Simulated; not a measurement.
# 64-atom supercell of rocksalt AgCl, part 2 of 3

unnamed code, PAW. Earlier steps stand in the parts before.

### Step 3. HSE06 single point

Input file in.yaml:

```yaml
crystal:
  lattice:
    - [10.895498, 0.000000, 0.000000]
    - [0.000000, 10.895498, 0.000000]
    - [0.000000, 0.000000, 10.895498]
  atoms:
    - { symbol: Cl, position: [0.250000, 0.000000, 0.000000] }
    - { symbol: Cl, position: [0.250000, 0.000000, 0.500000] }
    - { symbol: Cl, position: [0.250000, 0.500000, 0.000000] }
    - { symbol: Cl, position: [0.250000, 0.500000, 0.500000] }
    - { symbol: Cl, position: [0.750000, 0.000000, 0.000000] }
    - { symbol: Cl, position: [0.750000, 0.000000, 0.500000] }
    - { symbol: Cl, position: [0.750000, 0.500000, 0.000000] }
    - { symbol: Cl, position: [0.750000, 0.500000, 0.500000] }
    - { symbol: Cl, position: [0.000000, 0.250000, 0.000000] }
    - { symbol: Cl, position: [0.000000, 0.250000, 0.500000] }
    - { symbol: Cl, position: [0.000000, 0.750000, 0.000000] }
    - { symbol: Cl, position: [0.000000, 0.750000, 0.500000] }
    - { symbol: Cl, position: [0.500000, 0.250000, 0.000000] }
    - { symbol: Cl, position: [0.500000, 0.250000, 0.500000] }
    - { symbol: Cl, position: [0.500000, 0.750000, 0.000000] }
    - { symbol: Cl, position: [0.500000, 0.750000, 0.500000] }
    - { symbol: Cl, position: [0.000000, 0.000000, 0.250000] }
    - { symbol: Cl, position: [0.000000, 0.000000, 0.750000] }
    - { symbol: Cl, position: [0.000000, 0.500000, 0.250000] }
    - { symbol: Cl, position: [0.000000, 0.500000, 0.750000] }
    - { symbol: Cl, position: [0.500000, 0.000000, 0.250000] }
    - { symbol: Cl, position: [0.500000, 0.000000, 0.750000] }
    - { symbol: Cl, position: [0.500000, 0.500000, 0.250000] }
    - { symbol: Cl, position: [0.500000, 0.500000, 0.750000] }
    - { symbol: Cl, position: [0.250000, 0.250000, 0.250000] }
    - { symbol: Cl, position: [0.250000, 0.250000, 0.750000] }
    - { symbol: Cl, position: [0.250000, 0.750000, 0.250000] }
    - { symbol: Cl, position: [0.250000, 0.750000, 0.750000] }
    - { symbol: Cl, position: [0.750000, 0.250000, 0.250000] }
    - { symbol: Cl, position: [0.750000, 0.250000, 0.750000] }
    - { symbol: Cl, position: [0.750000, 0.750000, 0.250000] }
    - { symbol: Cl, position: [0.750000, 0.750000, 0.750000] }
    - { symbol: Ag, position: [0.000000, 0.000000, 0.000000] }
    - { symbol: Ag, position: [0.000000, 0.000000, 0.500000] }
    - { symbol: Ag, position: [0.000000, 0.500000, 0.000000] }
    - { symbol: Ag, position: [0.000000, 0.500000, 0.500000] }
    - { symbol: Ag, position: [0.500000, 0.000000, 0.000000] }
    - { symbol: Ag, position: [0.500000, 0.000000, 0.500000] }
    - { symbol: Ag, position: [0.500000, 0.500000, 0.000000] }
    - { symbol: Ag, position: [0.500000, 0.500000, 0.500000] }
    - { symbol: Ag, position: [0.250000, 0.250000, 0.000000] }
    - { symbol: Ag, position: [0.250000, 0.250000, 0.500000] }
    - { symbol: Ag, position: [0.250000, 0.750000, 0.000000] }
    - { symbol: Ag, position: [0.250000, 0.750000, 0.500000] }
    - { symbol: Ag, position: [0.750000, 0.250000, 0.000000] }
    - { symbol: Ag, position: [0.750000, 0.250000, 0.500000] }
    - { symbol: Ag, position: [0.750000, 0.750000, 0.000000] }
    - { symbol: Ag, position: [0.750000, 0.750000, 0.500000] }
    - { symbol: Ag, position: [0.250000, 0.000000, 0.250000] }
    - { symbol: Ag, position: [0.250000, 0.000000, 0.750000] }
    - { symbol: Ag, position: [0.250000, 0.500000, 0.250000] }
    - { symbol: Ag, position: [0.250000, 0.500000, 0.750000] }
    - { symbol: Ag, position: [0.750000, 0.000000, 0.250000] }
    - { symbol: Ag, position: [0.750000, 0.000000, 0.750000] }
    - { symbol: Ag, position: [0.750000, 0.500000, 0.250000] }
    - { symbol: Ag, position: [0.750000, 0.500000, 0.750000] }
    - { symbol: Ag, position: [0.000000, 0.250000, 0.250000] }
    - { symbol: Ag, position: [0.000000, 0.250000, 0.750000] }
    - { symbol: Ag, position: [0.000000, 0.750000, 0.250000] }
    - { symbol: Ag, position: [0.000000, 0.750000, 0.750000] }
    - { symbol: Ag, position: [0.500000, 0.250000, 0.250000] }
    - { symbol: Ag, position: [0.500000, 0.250000, 0.750000] }
    - { symbol: Ag, position: [0.500000, 0.750000, 0.250000] }
    - { symbol: Ag, position: [0.500000, 0.750000, 0.750000] }
  symmetry: { detect: false }
kpoints:
  mp_grid: { grid: [1, 1, 1], shift: [0.25, 0.25, 0.25] }
hamiltonian:
  xc: hse06
scf:
  occupations: { method: fermi_dirac, width: 0.01 }
output:
  forces: true
  eigenvalues: true
  populations: true
  eigenstates: { kpoints: [[0.25, 0.25, 0.25]], e_range: [-6.0, 6.0], localisation: true }
```

Command:

```bash
> dft run in.yaml --threads 2 --pin off --max-ram 30400MiB --runs-dir r --events-out ev --progress --plain --backend cuda --devices 0, --max-vram 18GiB
```

The log of the run:

```text
Pseudopotentials: kind: paw
Functional definition: HSE06
  parameter a = 0.25
  parameter omega = 0.11/bohr
  exchange = pbe_x - a*pbe_x_sr(omega) + a*exact_x_sr(omega)
  correlation = pbe_c
Crystal: 64 atoms, lattice volume = 1293.425 Å³
Basis set: ecut = 420 eV, 25341 PW (Γ), exchange–correlation on 150×150×150 points (8 copies of the dense FFT grid, shifted against one another)
Bands: 500, of which v1, the nominal top of the filled ones, is band 416 counted from 1 (415 counted from 0)
Symmetry: 1 space group operations
k-points: 1
Non-local potential: Cl, projectors of the file, l = 0: 2, l = 1: 2, l = 2: 2
Non-local potential: Ag, projectors of the file, l = 0: 3, l = 1: 2, l = 2: 2, l = 3: 1
PAW form: soft (Blöchl's): semilocal exchange-correlation on the pseudo side does not see the compensation charge
PAW frozen core: Cl, regenerated for the run's functional, and the local potential with it (the file was generated under x = pbe(κ = 0.804, μ = 0.2195149727645171), c = pbe(β = 0.06672455060314922))
PAW frozen core: Ag, regenerated for the run's functional, and the local potential with it (the file was generated under x = pbe(κ = 0.804, μ = 0.2195149727645171), c = pbe(β = 0.06672455060314922))
PAW one-centre angular grid: Cl, 110 points (default); XC on 64 Gauss nodes
PAW one-centre angular grid: Ag, 590 points (default); XC on 96 Gauss nodes
Initial density: superposition of atomic densities (neutral atoms: chi_scale 0, normalization atom), corrected by the library's trained network
Initial wavefunctions: pseudopotential atomic-orbital guess
Functional: x = pbe(κ = 0.804, μ = 0.2195149727645171), c = pbe(β = 0.06672455060314922), warm-up for x = pbe(κ = 0.804, μ = 0.2195149727645171) + 0.25 (exact − pbe) at short range (hse, ω = 0.20786987370883472 Å⁻¹), c = pbe(β = 0.06672455060314922); HSE06 as pw.x's `hse` composes it (authors' and Libxc's form: `xc: wpbeh`)
SCF iter   1: F=—  HF=-277467.109767 eV  |F-HF|=—  |Δ(HF+E_count)|=         —  Δρ=2.12e-3  dr2=4.52e-2  ethr=1.77e-3  ⟨swp⟩=13.0  Hψ=2087  notcnv=0
preconditioner: auto → none  [insulator: Δε(μ)=1.876 eV  Ē_g=10.143 eV  σ=0.010 eV  W_gap=1.00  n_scr=364 (ndim 8)  ℏωp=24.8 eV  f_vac=0.024  D(μ)=0.00/eV (n_scr^D=0)]
SCF iter   2: F=—  HF=-277467.105419 eV  |F-HF|=—  |Δ(HF+E_count)|=   4.35e-3  Δρ=7.85e-4  dr2=7.34e-3  ethr=5.43e-6  ⟨swp⟩=7.0  Hψ=1694  notcnv=0  defer=39
iter 3 solved again at ethr=2.05e-8 eV; its pass at ethr=8.82e-7 eV (dr2=1.71e-4 eV) is discarded
SCF iter   3: F=-277467.103664 eV  HF=-277467.103429 eV  |F-HF|=2.35e-4  |Δ(HF+E_count)|=   1.99e-3  Δρ=1.86e-4  dr2=1.71e-4  ethr=2.05e-8  ⟨swp⟩=6.0  Hψ=2371  notcnv=0  defer=23
SCF 1 stopped early in 3 iterations: F = -277467.103664 eV  dr2 = 1.71e-4
Initial density: handed on by an earlier stage of this run
Initial wavefunctions: those handed on with the density
Functional: x = pbe(κ = 0.804, μ = 0.2195149727645171) + 0.25 (exact − pbe) at short range (hse, ω = 0.20786987370883472 Å⁻¹), c = pbe(β = 0.06672455060314922); HSE06 as pw.x's `hse` composes it (authors' and Libxc's form: `xc: wpbeh`)
Exchange kernel: α = 0.2500, screened, ω = 0.2079 Å⁻¹, Wigner–Seitz truncation, v(0) = 944.2705 eV·Å³, q-mesh 1×1×1, nearest image of the exchange supercell L = 10.90 Å, pair-density grid 50×50×50, without the augmentation charges, whose exchange is taken in its separable form (sized by the pseudopotential files, 75×75×75 at the most)
Frozen-core exchange: fock
SCF iter   1: F=—  HF=-277600.727096 eV  |F-HF|=—  |Δ(HF+E_count)|=         —  Δρ=9.63e-3  dr2=1.25e0  ethr=2.05e-7  ⟨swp⟩=11.0  Hψ=2509  notcnv=0
preconditioner: auto → none  [insulator: Δε(μ)=3.406 eV  Ē_g=12.188 eV  σ=0.010 eV  W_gap=1.00  n_scr=364 (ndim 8)  ℏωp=24.8 eV  f_vac=0.024  D(μ)=0.00/eV (n_scr^D=0)]
SCF iter   2: F=—  HF=-277600.404344 eV  |F-HF|=—  |Δ(HF+E_count)|=   3.23e-1  Δρ=3.95e-3  dr2=1.41e-1  ethr=2.05e-7  ⟨swp⟩=6.0  Hψ=2214  notcnv=0
SCF iter   3: F=—  HF=-277600.642941 eV  |F-HF|=—  |Δ(HF+E_count)|=   2.39e-1  Δρ=2.18e-3  dr2=4.64e-2  ethr=2.05e-7  ⟨swp⟩=6.0  Hψ=2043  notcnv=0
SCF iter   4: F=—  HF=-277600.633166 eV  |F-HF|=—  |Δ(HF+E_count)|=   9.77e-3  Δρ=8.76e-4  dr2=5.84e-3  ethr=2.05e-7  ⟨swp⟩=4.0  Hψ=1468  notcnv=0
SCF iter   5: F=—  HF=-277600.641583 eV  |F-HF|=—  |Δ(HF+E_count)|=   8.42e-3  Δρ=4.24e-4  dr2=2.13e-3  ethr=2.05e-7  ⟨swp⟩=6.0  Hψ=1496  notcnv=0
SCF iter   6: F=-277600.640953 eV  HF=-277600.640956 eV  |F-HF|=3.01e-6  |Δ(HF+E_count)|=   6.27e-4  Δρ=3.02e-5  dr2=6.45e-5  ethr=2.05e-7  ⟨swp⟩=3.0  Hψ=1162  notcnv=0
SCF 2 stopped early in 6 iterations: F = -277600.640953 eV  dr2 = 6.45e-5
  Residual-converged pass: ⟨swp⟩=4.0  Hψ=1398  notcnv=0  max |occ|·‖R‖ = 6.4e-6 eV (tolerance 6.7e-6 eV)  dr2=6.46e-5  dr2_onsite=4.79e-7  max |Δocc| = 0.0e0
hybrid outer 1: dexx = +3.050e-1 eV, tail = 3.75e-4 eV
SCF iter   1: F=—  HF=-277600.640811 eV  |F-HF|=—  |Δ(HF+E_count)|=         —  Δρ=4.11e-5  dr2=1.16e-5  ethr=2.26e-7  ⟨swp⟩=10.0  Hψ=1282  notcnv=0
preconditioner: auto → none  [insulator: Δε(μ)=3.383 eV  Ē_g=12.108 eV  σ=0.010 eV  W_gap=1.00  n_scr=364 (ndim 8)  ℏωp=24.8 eV  f_vac=0.031  D(μ)=0.00/eV (n_scr^D=0)]
SCF iter   2: F=—  HF=-277600.640811 eV  |F-HF|=—  |Δ(HF+E_count)|=   6.01e-7  Δρ=1.59e-5  dr2=2.50e-6  ethr=1.10e-9  ⟨swp⟩=3.0  Hψ=1198  notcnv=0
SCF iter   3: F=—  HF=-277600.640812 eV  |F-HF|=—  |Δ(HF+E_count)|=   1.47e-6  Δρ=9.65e-6  dr2=6.00e-7  ethr=2.76e-10  ⟨swp⟩=8.0  Hψ=1344  notcnv=0  defer=6
SCF iter   4: F=—  HF=-277600.640812 eV  |F-HF|=—  |Δ(HF+E_count)|=   5.26e-8  Δρ=3.36e-6  dr2=5.22e-8  ethr=6.78e-11  ⟨swp⟩=5.0  Hψ=1054  notcnv=0  defer=4
SCF iter   5: F=—  HF=-277600.640812 eV  |F-HF|=—  |Δ(HF+E_count)|=   9.67e-8  Δρ=9.63e-7  dr2=4.34e-8  ethr=9.72e-12 (applied; sched 5.07e-12)  ⟨swp⟩=9.0  Hψ=1252  notcnv=0  defer=9
SCF iter   6: F=-277600.640812 eV  HF=-277600.640812 eV  |F-HF|=8.03e-9  |Δ(HF+E_count)|=   8.50e-9  Δρ=5.17e-7  dr2=8.71e-9  ethr=9.83e-12 (applied; sched 5.07e-12)  ⟨swp⟩=5.0  Hψ=1009  notcnv=0  defer=6
SCF 3 converged in 6 iterations: F = -277600.640812 eV  dr2 = 8.71e-9
  Residual-converged pass: ⟨swp⟩=3.0  Hψ=925  notcnv=0  max |occ|·‖R‖ = 2.4e-6 eV (tolerance 2.5e-6 eV)  dr2=9.95e-9  dr2_onsite=3.01e-10  max |Δocc| = 0.0e0
hybrid outer 2: dexx = +4.217e-6 eV, tail = 1.84e-7 eV, Δε = 1.49e-3 eV (about 3.63e-5 eV left of the loop's levels), ΔF = 4.77e-4 eV/Å (tail 7.24e-4)
NSCF: frozen V_eff on 1 k-points
hybrid SCF converged: 2 outer / 12 inner (+3 warm-up), last move |dexx| = 4.22e-6 eV, tail = 1.84e-7 eV
Stability not checked: this state was not tested for a lower state beside it, because the functional holds exact exchange (a hybrid, or Hartree-Fock), whose exchange loop this test does not read (fock_operator; see scf.lower_state_search)
Free energy (F): -277600.640814 eV
Harris-Foulkes:  -277600.640814 eV  (|F-HF|=8.03e-9)
Internal energy: -277600.640814 eV  (E = F + TS)
E sigma→0 (E₀):  -277600.640814 eV
Fermi energy:    9.454002 eV
--- Per-component energies (eV) ---
  E_band       = -12744.346809
  E_kinetic    = 22138.257036
  E_local      = -100322.862690  (includes V_loc(G=0)·N_el)
  E_nonlocal   = 3647.144193
  E_hartree    = 44262.978922
  E_xc         = -7436.782656
  E_vxc        = -9012.984874  (∫ρ·V_xc dr)
  E_exx        = -3063.498081  (= α·E_x^exact, valence–valence)
  E_paw        = -145045.194811  (= ΣΔE_a)
  E_vpaw       = -11592.887315  (= ΣTr[D̂ρ^β])
  E_aug_tail   = 0.013288  (compensation charges beyond the density's cutoff)
  E_ewald      = -91758.616150
  E_core_change = -22.079864  (= ΣΔE_core)
  E_smearing   = -0.000000  (= −TS)
  E_closure    = -0.000002  (closes the sum)
  Σ components = -277600.640814   (vs F -277600.640814, Δ=5.82e-11)
--- Forces (eV/Å), atoms counted from 1 ---
  atom   1  Cl     0.00002136     0.00000435     0.00001433
  atom   2  Cl     0.00002458     0.00000118    -0.00001652
  atom   3  Cl     0.00002109    -0.00000277     0.00001595
  atom   4  Cl     0.00002486    -0.00000132    -0.00001785
  atom   5  Cl    -0.00001937     0.00000356     0.00001248
  atom   6  Cl    -0.00002318    -0.00000030    -0.00001421
  atom   7  Cl    -0.00002140    -0.00000261     0.00001730
  atom   8  Cl    -0.00002481     0.00000008    -0.00001708
  atom   9  Cl    -0.00001312     0.00000496     0.00001509
  atom  10  Cl    -0.00001295     0.00000778    -0.00001495
  atom  11  Cl    -0.00001309    -0.00000576     0.00001732
  atom  12  Cl    -0.00001365    -0.00000788    -0.00001740
  atom  13  Cl     0.00001311     0.00000475     0.00001779
  atom  14  Cl     0.00001172     0.00000775    -0.00001844
  atom  15  Cl     0.00001168    -0.00000546     0.00001416
  atom  16  Cl     0.00001300    -0.00000846    -0.00001529
  atom  17  Cl    -0.00001277     0.00000457    -0.00001654
  atom  18  Cl    -0.00001370     0.00000197     0.00001797
  atom  19  Cl    -0.00001461    -0.00000327    -0.00001550
  atom  20  Cl    -0.00001284    -0.00000376     0.00001469
  atom  21  Cl     0.00001024     0.00000224    -0.00001466
  atom  22  Cl     0.00001316    -0.00000081     0.00001667
  atom  23  Cl     0.00001324    -0.00000094    -0.00001175
  atom  24  Cl     0.00001141     0.00000101     0.00001172
  atom  25  Cl     0.00002379     0.00000528    -0.00001624
  atom  26  Cl     0.00002098     0.00000596     0.00001676
  atom  27  Cl     0.00002223    -0.00000704    -0.00001227
  atom  28  Cl     0.00002435    -0.00000423     0.00001382
  atom  29  Cl    -0.00002244     0.00000760    -0.00001546
  atom  30  Cl    -0.00002086     0.00000561     0.00001434
  atom  31  Cl    -0.00002142    -0.00000882    -0.00001429
  atom  32  Cl    -0.00002495    -0.00000592     0.00001409
  atom  33  Ag    -0.00007126    -0.00002201     0.00006955
  atom  34  Ag    -0.00007646     0.00001653    -0.00008621
  atom  35  Ag    -0.00005526     0.00003128     0.00003182
  atom  36  Ag    -0.00002415    -0.00001667    -0.00003846
  atom  37  Ag     0.00005789     0.00003758     0.00006685
  atom  38  Ag     0.00006617     0.00002015    -0.00009385
  atom  39  Ag     0.00005146    -0.00002204     0.00002627
  atom  40  Ag     0.00003430     0.00000102    -0.00004445
  atom  41  Ag     0.00013636     0.00004358     0.00002715
  atom  42  Ag     0.00005986     0.00002124    -0.00004739
  atom  43  Ag     0.00008321    -0.00006226     0.00005237
  atom  44  Ag     0.00005900    -0.00002355    -0.00008688
  atom  45  Ag    -0.00013882     0.00003219     0.00007366
  atom  46  Ag    -0.00004971    -0.00003242    -0.00007370
  atom  47  Ag    -0.00007734    -0.00004783     0.00005910
  atom  48  Ag    -0.00006689     0.00001374    -0.00005371
  atom  49  Ag     0.00007260     0.00000069    -0.00001437
  atom  50  Ag     0.00005754     0.00000384     0.00005460
  atom  51  Ag     0.00008335     0.00004141    -0.00005491
  atom  52  Ag     0.00009303    -0.00002368     0.00006768
  atom  53  Ag    -0.00005402     0.00002670    -0.00002532
  atom  54  Ag    -0.00005002    -0.00000118     0.00002999
  atom  55  Ag    -0.00009921     0.00000004    -0.00009692
  atom  56  Ag    -0.00009225     0.00000665     0.00008506
  atom  57  Ag    -0.00006904    -0.00002644    -0.00000564
  atom  58  Ag    -0.00004253     0.00004326     0.00001068
  atom  59  Ag    -0.00003944    -0.00000497    -0.00005031
  atom  60  Ag    -0.00004323    -0.00001843     0.00005609
  atom  61  Ag     0.00006525     0.00000291    -0.00008872
  atom  62  Ag     0.00002688     0.00006766     0.00009813
  atom  63  Ag     0.00003330    -0.00003306    -0.00005919
  atom  64  Ag     0.00005462    -0.00006785     0.00008960
  max |Σ_I F_I| component: 2.54e-5 eV/Å
--- Band table (eV) ---
  k-point 0: bands = [... 404 lower levels ..., "7.5544", "7.5909", "7.5909", "7.5909", "7.6692", "7.6692", "7.6692", "7.7474", "7.7474", "7.7474", "7.7566", "7.7566", "11.1397", "12.4448", "12.4448", "12.4448", "12.5938", "12.5938", "12.5938", "13.3110", "13.3110", "13.3110", "13.3967", "13.4125", ... 72 higher levels ...]
--- Löwdin populations: 64 sites ---
  site symbol       q [e]
     0     Cl      7.5348
     1     Cl      7.5348
     2     Cl      7.5348
     3     Cl      7.5348
     4     Cl      7.5348
     5     Cl      7.5348
     6     Cl      7.5348
     7     Cl      7.5348
     8     Cl      7.5348
     9     Cl      7.5348
    10     Cl      7.5348
    11     Cl      7.5348
    12     Cl      7.5348
    13     Cl      7.5348
    14     Cl      7.5348
    15     Cl      7.5348
    16     Cl      7.5348
    17     Cl      7.5348
    18     Cl      7.5348
    19     Cl      7.5348
    20     Cl      7.5348
    21     Cl      7.5348
    22     Cl      7.5348
    23     Cl      7.5348
    24     Cl      7.5348
    25     Cl      7.5348
    26     Cl      7.5348
    27     Cl      7.5348
    28     Cl      7.5348
    29     Cl      7.5348
    30     Cl      7.5348
    31     Cl      7.5348
    32     Ag     18.3901
    33     Ag     18.3901
    34     Ag     18.3901
    35     Ag     18.3901
    36     Ag     18.3901
    37     Ag     18.3901
    38     Ag     18.3901
    39     Ag     18.3901
    40     Ag     18.3901
    41     Ag     18.3901
    42     Ag     18.3901
    43     Ag     18.3901
    44     Ag     18.3901
    45     Ag     18.3901
    46     Ag     18.3901
    47     Ag     18.3901
    48     Ag     18.3901
    49     Ag     18.3901
    50     Ag     18.3901
    51     Ag     18.3901
    52     Ag     18.3901
    53     Ag     18.3901
    54     Ag     18.3901
    55     Ag     18.3901
    56     Ag     18.3901
    57     Ag     18.3901
    58     Ag     18.3901
    59     Ag     18.3901
    60     Ag     18.3901
    61     Ag     18.3901
    62     Ag     18.3901
    63     Ag     18.3901
  spilling = 0.002888 (of n_electrons = 832.000000)
```

Run time: 2.5 min. Hardware: 1 × NVIDIA H100 80GB HBM3 with 2 threads of AMD EPYC 7R13, shared host; peak host memory 3.7 GiB.

Top filled level 7.757 eV, lowest empty level 11.140 eV: 3.38 eV apart at the single k point (¼, ¼, ¼).

The states next to the gap (eigenstates.tsv), from the top filled level:

```
level (eV)  spin  filling  atoms sharing it  main element  its share  largest atom
     -0.09  both     2.00              48.8            Ag       0.51             –
     -0.09  both     2.00              54.3            Ag       0.51             –
     -0.01  both     2.00              55.3            Cl       0.53             –
     -0.01  both     2.00              55.6            Cl       0.53             –
     -0.01  both     2.00              57.6            Cl       0.53             –
      0.00  both     2.00              63.9            Cl       0.52             –
      0.00  both     2.00              63.9            Cl       0.52             –
      3.38  both     0.00              63.0            Ag       0.56             –
```

(Continued in part 3 of 3.)
